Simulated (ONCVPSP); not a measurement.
**Pseudopotential generation for arsenic: ONCV, PBE**

Task: generate the file, and judge it by its errors in other configurations, its logarithmic derivatives, its ghosts and its cutoff.

The numbers are computed with ONCVPSP 4.0.1 (PBE, scalar-relativistic, spin-unpolarised reference atom).

## (1) Settings

The settings as typed:

```
element                 : arsenic (As, Z = 33)
type                    : optimised norm-conserving Vanderbilt (ONCV)
frozen core             : [Ar]
valence charge          : 15
reference configuration : 3d10 4s2 4p3
partial waves           : 4s: rc 1.70 bohr, ncon 3, nbas 8, qcut 4.6 1/bohr, 2 projectors, debl 3.8 Ha; 4p: rc 1.50 bohr, ncon 4, nbas 7, qcut 5.3 1/bohr, 1 projector; 3d: rc 0.60 bohr, ncon 3, nbas 6, qcut 18.7 1/bohr, 2 projectors, debl 0.6 Ha; f scattering state at 0.03 Ha: rc 1.60 bohr, ncon 4, nbas 8, qcut 6 1/bohr, 2 projectors, debl 1.6 Ha
local potential         : polynomial inside 0.40 bohr (lpopt 1, dvloc0 0 Ha)
core correction         : Teter function, fcfact 3.5, rcfact 1.7
```

The outer shells as boxes (Hund's rule for the drawing; the calculation is spin-unpolarised):

```
[Ar] core
3d [↑↓][↑↓][↑↓][↑↓][↑↓]
4s [↑↓]
4p [↑ ][↑ ][↑ ]
```

The nodes and maxima of the atom's own shells, from an earlier all-electron run, set the scale for the radii.

All-electron outer shells of the reference configuration (PBE, scalar-relativistic, ld1.x):

| shell | level (eV) | outermost node (bohr) | outermost maximum (bohr) |
| --- | --- | --- | --- |
| 3s | -190.31 | 0.25 | 0.52 |
| 3p | -133.68 | 0.22 | 0.52 |
| 3d | -40.65 | – | 0.47 |
| 4s | -14.49 | 0.73 | 1.61 |
| 4p | -5.19 | 0.78 | 2.00 |

## (2) Generating the potential

Contents of As.dat:

```
# ATOM AND REFERENCE CONFIGURATION
# atsym  z   nc   nv     iexc    psfile
  As 33.00    5    3        4      upf
#
#   n    l    f
    1    0    2.00
    2    0    2.00
    2    1    6.00
    3    0    2.00
    3    1    6.00
    3    2   10.00
    4    0    2.00
    4    1    3.00
#
# PSEUDOPOTENTIAL AND OPTIMIZATION
# lmax
    3
#
#   l,   rc,      ep,       ncon, nbas, qcut
    0    1.70    0.00    3    8    4.60
    1    1.50    0.00    4    7    5.30
    2    0.60    0.00    3    6   18.70
    3    1.60    0.03    4    8    6.00
#
# LOCAL POTENTIAL
# lloc, lpopt,  rc(5),   dvloc0
    4    1    0.40    0.00
#
# VANDERBILT-KLEINMAN-BYLANDER PROJECTORs
# l, nproj, debl
    0    2    3.80
    1    1    1.10
    2    2    0.60
    3    2    1.60
#
# MODEL CORE CHARGE
# icmod, fcfact, rcfact
    3    3.50    1.70
#
# LOG DERIVATIVE ANALYSIS
# epsh1, epsh2, depsh
   -3.00    5.00    0.02
#
# OUTPUT GRID
# rlmax, drl
    6.00    0.01
#
# TEST CONFIGURATIONS
# ncnf
    4
# nvcnf
#   n    l    f
    3
    3    2   10.00
    4    0    2.00
    4    1    2.00
#
    3
    3    2   10.00
    4    0    2.00
    4    1    1.00
#
    3
    3    2   10.00
    4    0    2.00
    4    1    0.00
#
    3
    3    2   10.00
    4    0    2.00
    4    1    2.50
#
```

Launch:

```sh
$ oncvpsp.x < As.dat > As.out
```

The output, As.out (without the consistency checks and plot data):

```text
ONCVPSP  (Optimized Norm-Conservinng Vanderbilt PSeudopotential)
scalar-relativistic version 4.0.1

#   n    l    f        energy (Ha)
    1    0    2.00    -4.3068475E+02
    2    0    2.00    -5.4637418E+01
    2    1    6.00    -4.7908348E+01
    3    0    2.00    -6.9936029E+00
    3    1    6.00    -4.9125576E+00
    3    2   10.00    -1.4936966E+00
    4    0    2.00    -5.3265325E-01
    4    1    3.00    -1.9091332E-01

Reference configufation results
  iterations    23
  all-electron total energy (Ha)   -2.26080651D+03

Begin loop to  construct optimized pseudo wave functions
and semi-local pseudopoentials for all angular momenta

   Wellstate for l =  0  n =  6
     eigenvalue =   3.2673
     asymptotic potential =   3.7673
     half-point radius =  3.0437

Calculating optimized projector #   1

 for l=   0

    Fraction of norm inside rc  0.415203
    Optimizing pswf for qcut=   4.60 a_B^-1,  ecut=  10.59 Ha
    Residual kinetic energy error=  2.31D-04 Ha

    Energy error per electron        Cutoff
         Ha          eV             Ha
         0.01000     0.27211        6.46
         0.00100     0.02721        8.96
         0.00010     0.00272       16.87
         0.00001     0.00027       68.12

Calculating optimized projector #   2

 for l=   0

    Fraction of norm inside rc  0.103856
    Optimizing pswf for qcut=   4.60 a_B^-1,  ecut=  10.59 Ha
    Residual kinetic energy error=  3.11D-03 Ha

    Energy error per electron        Cutoff
         Ha          eV             Ha
         0.01000     0.27211        9.55
         0.00100     0.02721       12.19
         0.00010     0.00272       35.88
         0.00001     0.00027       79.88

Calculating optimized projector #   1

 for l=   1

    Fraction of norm inside rc  0.134715
    Optimizing pswf for qcut=   5.30 a_B^-1,  ecut=  14.06 Ha
    Residual kinetic energy error=  3.36D-04 Ha

    Energy error per electron        Cutoff
         Ha          eV             Ha
         0.01000     0.27211        2.48
         0.00100     0.02721        8.36
         0.00010     0.00272       53.75
         0.00001     0.00027       68.36

WARNING wellstate: negative energy specified for n= 4 l=  2
WARNING scattering state with energy  0.25000000
WARNING will be used for the first projector

   Wellstate for l =  2  n =  4
     eigenvalue =   0.2500
     asymptotic potential =   0.7500
     half-point radius =  6.3561

Calculating optimized projector #   1

 for l=   2

    Fraction of norm inside rc  0.492642
    Optimizing pswf for qcut=  18.68 a_B^-1,  ecut= 174.44 Ha
    Residual kinetic energy error=  2.18D-03 Ha

    Energy error per electron        Cutoff
         Ha          eV             Ha
         0.01000     0.27211      153.68
         0.00100     0.02721      242.91
         0.00010     0.00272      545.93

Calculating optimized projector #   2

 for l=   2

    Fraction of norm inside rc  0.012246
    Optimizing pswf for qcut=  18.68 a_B^-1,  ecut= 174.44 Ha
    Residual kinetic energy error=  7.59D-05 Ha

    Energy error per electron        Cutoff
         Ha          eV             Ha
         0.01000     0.27211      102.73
         0.00100     0.02721      141.51
         0.00010     0.00272      172.02
         0.00001     0.00027      346.54

   Wellstate for l =  3  n =  4
     eigenvalue =   0.0300
     asymptotic potential =   0.5300
     half-point radius = 80.1618

   Wellstate for l =  3  n =  5
     eigenvalue =   1.6300
     asymptotic potential =   2.1300
     half-point radius =  4.5014

Calculating optimized projector #   1

 for l=   3

    Fraction of norm inside rc  0.000000
    Optimizing pswf for qcut=   6.01 a_B^-1,  ecut=  18.06 Ha
    Residual kinetic energy error=  2.91D-04 Ha

    Energy error per electron        Cutoff
         Ha          eV             Ha
         0.01000     0.27211        0.00
         0.00100     0.02721        0.07
         0.00010     0.00272      182.90

Calculating optimized projector #   2

 for l=   3

    Fraction of norm inside rc  0.071741
    Optimizing pswf for qcut=   6.01 a_B^-1,  ecut=  18.06 Ha
    Residual kinetic energy error=  4.66D-03 Ha

    Energy error per electron        Cutoff
         Ha          eV             Ha
         0.01000     0.27211       13.24
         0.00100     0.02721       52.13
         0.00010     0.00272      126.09
         0.00001     0.00027      141.55

Construct Vanderbilt / Kleinmman-Bylander projectors

B matrix Hermiticity error, ll=   0
   1   2   -2.8224E-04

  Orthonormal projector coefficients  1.7773E+01  1.1688E+00

B matrix Hermiticity error, ll=   2
   1   2    1.5506E-04

  Orthonormal projector coefficients -2.9275E+01 -9.0140E+00

B matrix Hermiticity error, ll=   3
   1   2    8.8973E-09

  Orthonormal projector coefficients -6.6793E+01 -3.5827E+01

Model core correction analysis
  based on d2Exc/dn_idn_j

d2excae - all-electron derivatives

   -3.593891D-02   -5.796840D-03   -2.811461D-03
   -5.796507D-03   -3.124703D-02   -2.436467D-02
   -2.811369D-03   -2.436428D-02   -2.496708D-02

d2excps - pseudofunction derivatives with no core correction

   -5.806456D-02   -6.309524D-03   -2.785338D-03
   -6.309104D-03   -3.213675D-02   -2.482723D-02
   -2.785262D-03   -2.482724D-02   -2.516884D-02

rms 2nd derivative error    7.388672E-03

rmatch, rhocmatch    0.6938   23.5588

Teter function model core charge with specified parameters

d2excps - pseudofunction derivatives with core correction

   -3.927335D-02   -4.900061D-03   -2.296260D-03
   -4.899868D-03   -2.998130D-02   -2.385063D-02
   -2.296201D-03   -2.384966D-02   -2.470856D-02

rms 2nd derivative error    1.310450E-03

Pseudoatom total energy -112.355685

Diagnostic tests using Vanderbilt-Kleinman-Bylander pseudopotentials
  1 or more projectors used as specified by nproj input data

   l    rcore       rmatch      e in        delta e   norm test  slope test

   0   1.7018865   1.7535594  -0.5326533   0.0000369   1.0000555   1.0004772
   0   1.7018865   1.7535594   3.2673468   0.0000237   1.0003438   1.0003438

   1   1.5009734   1.5465462  -0.1909133   0.0000037   1.0000116   1.0000037

   2   0.6010103   0.6192583  -1.4936966  -0.0003268   1.0002483   0.9998273
   2   0.6010103   0.6192583   0.2500000  -0.0007006   1.0005903   1.0005903

   3   1.6030637   1.6517362   0.0300000   0.0000232   1.0000211   1.0000211
run_diag: lschvkbbe ERROR   2   4   3  60  1.62999999E+00  1.55160362E+00
   3   1.6030637   1.6517362   1.6300000  -0.0783964   0.0942603   0.0860342

 Testing for bound ghosts
   n   l    E NL Schr. Eq   E Basis Diag.   E Cutoff

       0                      -26.448527     90.07  WARNING - GHOST(-)
   1   0       -0.532616       -0.529298     90.07

       1                       -9.535753     67.36  WARNING - GHOST(-)
   2   1       -0.190910       -0.146048     67.36

   3   2       -1.494023       -1.426195    507.66

       3                       -7.006444    149.32  WARNING - GHOST(-)

 Testing for highly-localized positive-energy ghosts
       l    <radius>/rc     E Basis Diag.   E Cutoff

       0        0.630910        6.734720     90.07  WARNING - GHOST(+)

       3        0.726600        3.392607    149.32  WARNING - GHOST(+)

       3        0.686024       58.616925    149.32  WARNING - GHOST(+)

Test configuration 0

   n   l     f        eae           eps        diff
   1   0  2.0000 -430.68474654
   2   0  2.0000  -54.63741766
   2   1  6.0000  -47.90834793
   3   0  2.0000   -6.99360286
   3   1  6.0000   -4.91255763
   3   2 10.0000   -1.49369658   -1.49402335   -3.27D-04
   4   0  2.0000   -0.53265325   -0.53261634    3.69D-05
   4   1  3.0000   -0.19091332   -0.19090957    3.75D-06

    Total energies and differences
      AE_ref= -2.26080651D+03  AE_tst= -2.26080651D+03  dif=  0.00D+00
      PS_ref= -1.12355685D+02  PS_tst= -1.12355685D+02  dif=  2.84D-13
      PSP excitation error= -2.84D-13

Test configuration 1

   n   l     f        eae           eps        diff
   1   0  2.0000 -431.04793338
   2   0  2.0000  -54.99773572
   2   1  6.0000  -48.26903610
   3   0  2.0000   -7.35274464
   3   1  6.0000   -5.27167127
   3   2 10.0000   -1.85213267   -1.84982815    2.30D-03
   4   0  2.0000   -0.85830378   -0.85818980    1.14D-04
   4   1  2.0000   -0.49022998   -0.49020134    2.86D-05

    Total energies and differences
      AE_ref= -2.26080651D+03  AE_tst= -2.26047028D+03  dif=  3.36D-01
      PS_ref= -1.12355685D+02  PS_tst= -1.12019434D+02  dif=  3.36D-01
      PSP excitation error= -2.30D-05

Test configuration 2

   n   l     f        eae           eps        diff
   1   0  2.0000 -431.48242963
   2   0  2.0000  -55.42607330
   2   1  6.0000  -48.69813149
   3   0  2.0000   -7.77848885
   3   1  6.0000   -5.69728781
   3   2 10.0000   -2.27619489   -2.26971922    6.48D-03
   4   0  2.0000   -1.22918273   -1.22943735   -2.55D-04
   4   1  1.0000   -0.83306953   -0.83339914   -3.30D-04

    Total energies and differences
      AE_ref= -2.26080651D+03  AE_tst= -2.25981179D+03  dif=  9.95D-01
      PS_ref= -1.12355685D+02  PS_tst= -1.11360761D+02  dif=  9.95D-01
      PSP excitation error= -2.08D-04

Test configuration 3

   n   l     f        eae           eps        diff
   1   0  2.0000 -431.97662462
   2   0  2.0000  -55.91023323
   2   1  6.0000  -49.18349980
   3   0  2.0000   -8.25834629
   3   1  6.0000   -6.17686237
   3   2 10.0000   -2.75313011   -2.74190229    1.12D-02
   4   0  2.0000   -1.63281311   -1.63496581   -2.15D-03

    Total energies and differences
      AE_ref= -2.26080651D+03  AE_tst= -2.25879371D+03  dif=  2.01D+00
      PS_ref= -1.12355685D+02  PS_tst= -1.10341498D+02  dif=  2.01D+00
      PSP excitation error= -1.39D-03

Test configuration 4

   n   l     f        eae           eps        diff
   1   0  2.0000 -430.85633813
   2   0  2.0000  -54.80794436
   2   1  6.0000  -48.07901569
   3   0  2.0000   -7.16369622
   3   1  6.0000   -5.08264641
   3   2 10.0000   -1.66354322   -1.66277710    7.66D-04
   4   0  2.0000   -0.68870543   -0.68861139    9.40D-05
   4   1  2.5000   -0.33413895   -0.33410934    2.96D-05

    Total energies and differences
      AE_ref= -2.26080651D+03  AE_tst= -2.26067586D+03  dif=  1.31D-01
      PS_ref= -1.12355685D+02  PS_tst= -1.12225024D+02  dif=  1.31D-01
      PSP excitation error= -1.02D-05
```

Wall time 3.3 s (1 thread, shared host).

The projector energies used in the d channel were -1.494, 0.250 Ha; the program set a typed value aside.

All-electron and pseudo partial waves u(r) = r·R(r), from the program's wave files:

```tsv
r (bohr)	4s AE	4s PS	4p AE	4p PS
0.085	0.1274	0.0107	0.1612	0.0028
0.170	0.1978	0.0244	0.0967	0.0108
0.255	-0.0472	0.0434	-0.0830	0.0234
0.340	-0.2751	0.0693	-0.2218	0.0402
0.425	-0.3725	0.1033	-0.2785	0.0617
0.510	-0.3483	0.1456	-0.2643	0.0886
0.595	-0.2437	0.1964	-0.2025	0.1215
0.680	-0.0982	0.2549	-0.1144	0.1600
0.765	0.0600	0.3196	-0.0150	0.2027
0.850	0.2134	0.3885	0.0858	0.2478
0.935	0.3521	0.4586	0.1820	0.2936
1.020	0.4715	0.5272	0.2703	0.3398
1.105	0.5700	0.5914	0.3492	0.3867
1.190	0.6483	0.6494	0.4180	0.4344
1.275	0.7078	0.6997	0.4769	0.4820
1.360	0.7505	0.7409	0.5264	0.5272
1.445	0.7786	0.7718	0.5671	0.5671
1.530	0.7941	0.7911	0.5998	0.5998
1.615	0.7991	0.7985	0.6253	0.6253
1.700	0.7951	0.7951	0.6442	0.6442
1.785	0.7839	0.7838	0.6573	0.6573
1.870	0.7668	0.7668	0.6652	0.6652
1.955	0.7451	0.7451	0.6686	0.6686
2.040	0.7200	0.7199	0.6681	0.6681
2.125	0.6922	0.6922	0.6642	0.6642
2.210	0.6627	0.6626	0.6575	0.6575
```

Densities times 4π (e/bohr³); a dash where the program caps the true core:

```tsv
r (bohr)	pseudo valence	true core	model core
0.085	3.552	–	81.11
0.255	89.13	318.6	71.08
0.425	88.17	81.64	54.41
0.595	37.63	41.34	36.1
0.765	16.71	15.07	20.51
0.935	7.662	4.78	9.769
1.105	3.905	1.439	3.77
1.275	2.33	0.4253	1.108
1.445	1.612	0.1253	0.2166
1.615	1.202	0.03706	0.01856
1.785	0.9141	0.01102	5.885e-05
1.955	0.6983	0.003306	0.001742
2.125	0.5322	0.0009979	0.0007979
```

## (3) The configuration tests of the same run

The tests as a table, with energies relative to 3d10 4s2 4p3.

```tsv
valence configuration	charge	ΔE all-electron (eV)	error AE − PS (meV)
3d10 4s2 4p2	+1	9.149	-0.6
3d10 4s2 4p1	+2	27.068	-5.7
3d10 4s2 4p0	+3	54.771	-38
3d10 4s2 4p2.5	+0.5	3.555	-0.3
```

## (4) Does it scatter like the atom?

Taken from the files of the generation run. The phase is arctan(r·R′/R) of the radial function R, unwrapped, with energies in Ha. A pole is an energy at which the radial function vanishes at the test radius. The pseudo phase is shifted by a multiple of π to meet the all-electron one at the reference energy. Levels narrower than the energy grid can be missing from the poles. The last column is the largest difference on the grid between −0.5 and +0.5 Ha.

```tsv
channel	radius (bohr)	reference (Ha)	poles AE	poles PS	window around the reference with phases within 0.05 rad (Ha)	largest difference near zero (rad)
s	1.72	-0.53	1.81	1.80	below 4.9	0.000
p	1.52	-0.19	4.36	3.17	below 2.0	0.010
d	0.61	-1.49	none	none	the whole range	0.000
f	1.62	0.03	none	3.26	below 3.1	0.000
```

Phases (rad) along the scan:

```tsv
E (Ha)	p AE	p PS	f AE	f PS
-2.98	1.189	1.156	1.308	1.308
-2.54	1.132	1.103	1.291	1.290
-2.10	1.056	1.030	1.270	1.270
-1.66	0.948	0.925	1.244	1.244
-1.22	0.781	0.763	1.212	1.212
-0.78	0.506	0.496	1.171	1.171
-0.34	0.073	0.072	1.115	1.115
0.10	-0.439	-0.443	1.036	1.036
0.54	-0.831	-0.847	0.917	0.917
0.98	-1.072	-1.100	0.720	0.720
1.42	-1.221	-1.258	0.375	0.375
1.86	-1.319	-1.366	-0.162	-0.163
2.30	-1.390	-1.446	-0.690	-0.692
2.74	-1.442	-1.512	-1.023	-1.033
3.18	-1.485	-1.573	-1.216	-1.303
3.62	-1.520	-1.634	-1.337	-4.428
4.06	-1.551	-1.707	-1.420	-4.528
4.50	-1.579	-1.808	-1.483	-4.592
4.94	-1.606	-1.985	-1.534	-4.640
```

## (5) Convergence and ghost test

Read off the output, the cutoffs (Ha) at which the residual kinetic energy of the hardest occupied pseudo-wave falls to 1 and 0.1 mHa per electron: 243 Ha and 546 Ha.

The program's own ghost test: GHOST(-) flagged for s at -719.7 eV, p at -259.5 eV, f at -190.7 eV; GHOST(+) flagged for s at 183.3 eV, f at 92.3 eV, f at 1595.0 eV.

Cutoff (Ha) at which the first wave of each channel reaches a given error (Ha per electron):

```tsv
error	s	p	d	f
1.0e-02	6.5	2.5	153.7	0.0
3.2e-03	7.8	5.1	168.7	0.0
1.0e-03	9.0	8.4	242.9	0.1
3.2e-04	10.2	16.1	382.6	7.3
1.0e-04	16.9	53.7	545.9	182.9
```

## (6) Summary of results

```
                                                quantity                                              value
  cutoffs for 1 and 0.1 mHa per electron, occupied waves                                  243 Ha and 546 Ha
                                            bound ghosts  s at -719.70 eV, p at -259.48 eV, f at -190.66 eV
                                          GHOST(+) flags              s at 183 eV, f at 92 eV, f at 1595 eV
                            largest test error (AE − PS)                          -38 meV, for 3d10 4s2 4p0
largest phase difference near zero energy, channels read                                          0.010 rad
 rms error of d²Exc/dn², without and with the model core                                  7.39 and 1.31 mHa
                 projector energies reset by the program                                d: -1.494, 0.250 Ha
```

What this shows: It has a bound ghost (s, p, f), a state that the atom doesn't have, and that rules the file out. By total energies transferability is fair: the largest error is 38 meV on 54.8 eV, for 3d10 4s2 4p0. That test lies far up in energy; among those under 40 eV, nearer to bonding, the largest error is 5.7 meV. It counts as very hard, with 243 Ha needed at the looser tolerance. At the looser tolerance the 3d wave is the slowest; 4s needs 9 Ha. Near zero energy the phases of the channels with partial waves agree within 0.010 rad. The program also flags highly localised states, GHOST(+) (s, f). These are tests on the free atom; a crystal test is still owed.
